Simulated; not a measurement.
# LiTlS2: a single-point run

Aim: a sound single-point run of LiTlS2. The structure is shown as the input types it. The cell is built on a prototype (ordering on zincblende) and needn't be the phase found in nature.

Method: density functional or hybrid calculation with the settings of its input, plane waves (as first typed).

3 further runs of the same task are left out: 3 that didn't finish.

### Step 1. The structure to begin with

Symmetry: R3m, No. 160, trigonal system. The conventional cell has a = 4.062 Å, b = 4.062 Å, c = 20.060 Å, α = 90.00°, β = 90.00°, γ = 120.00°. Li (site symmetry 3m) has 4 S at 2.40 to 2.55 Å as nearest neighbours. Around Tl (site symmetry 3m) lie 4 S at 2.41 to 2.63 Å. S (site symmetry 3m) has 3 Li at 2.40 Å and 1 Tl at 2.41 Å as nearest neighbours. S (site symmetry 3m) has 1 Li at 2.55 Å and 3 Tl at 2.63 Å as nearest neighbours.

Structure file:

```cif
data_structure
_symmetry_space_group_name_H-M 'P 1'
_symmetry_Int_Tables_number 1
_cell_length_a 7.0858
_cell_length_b 7.0858
_cell_length_c 7.0858
_cell_angle_alpha 33.309
_cell_angle_beta 33.309
_cell_angle_gamma 33.309
_cell_volume 95.52
loop_
_atom_site_label
_atom_site_type_symbol
_atom_site_fract_x
_atom_site_fract_y
_atom_site_fract_z
_atom_site_occupancy
Li1 Li 0.00941 0.00941 0.00941 1
Tl1 Tl 0.48937 0.48937 0.48937 1
S1 S 0.36906 0.36906 0.36906 1
S2 S 0.88216 0.88216 0.88216 1
```

### Step 2. The calculation

input.yaml

```yaml
crystal:
  lattice:
    - [2.0307680668, 1.17246449, 6.6865485129]
    - [-2.0307680668, 1.17246449, 6.6865485129]
    - [0.0, -2.3449289801, 6.6865485129]
  atoms:
    - { symbol: Li, position: [1.0094139864, 0.0094139864, 0.0094139864] }
    - { symbol: Tl, position: [0.4893731908, 0.4893731908, 0.4893731908] }
    - { symbol: S, position: [0.3690577384, 0.3690577384, 0.3690577384] }
    - { symbol: S, position: [0.8821550843, 0.8821550843, 0.8821550843] }
kpoints:
  mp_grid: { grid: [1, 1, 1] }
hamiltonian:
  xc: pbesol
scf:
  occupations: { method: fermi_dirac, width: 0.02 }
  n_extra_bands: 5
output:
  forces: true
  stress: true
  eigenvalues: true
```

Started as:

```console
dft run input.yaml --threads 4 --pin off --max-ram 3686MiB --backend cpu --events-out ev --progress --plain --runs-dir out
```

Q: Will this input give a usable result? If not, why, and what should change?

The program finished normally. It gives a pressure of 22 GPa and a largest force of 3.1 eV/Å, which is large; a structure far from rest gives such values too, whatever the setting.

The suspect setting: kpoints.mp_grid.grid is [1, 1, 1]. The zone is sampled at a single point, which suits only large cells or molecules.

The test: set kpoints.mp_grid.grid to [6, 6, 6].

Of two timed runs behind this (inputs of 4 atoms), the shorter took 0.58 s of wall time and the longer 1.5 s, on 4 threads (processor not recorded). Among them: PBEsol single point, 1.5 s. The program was a development build.
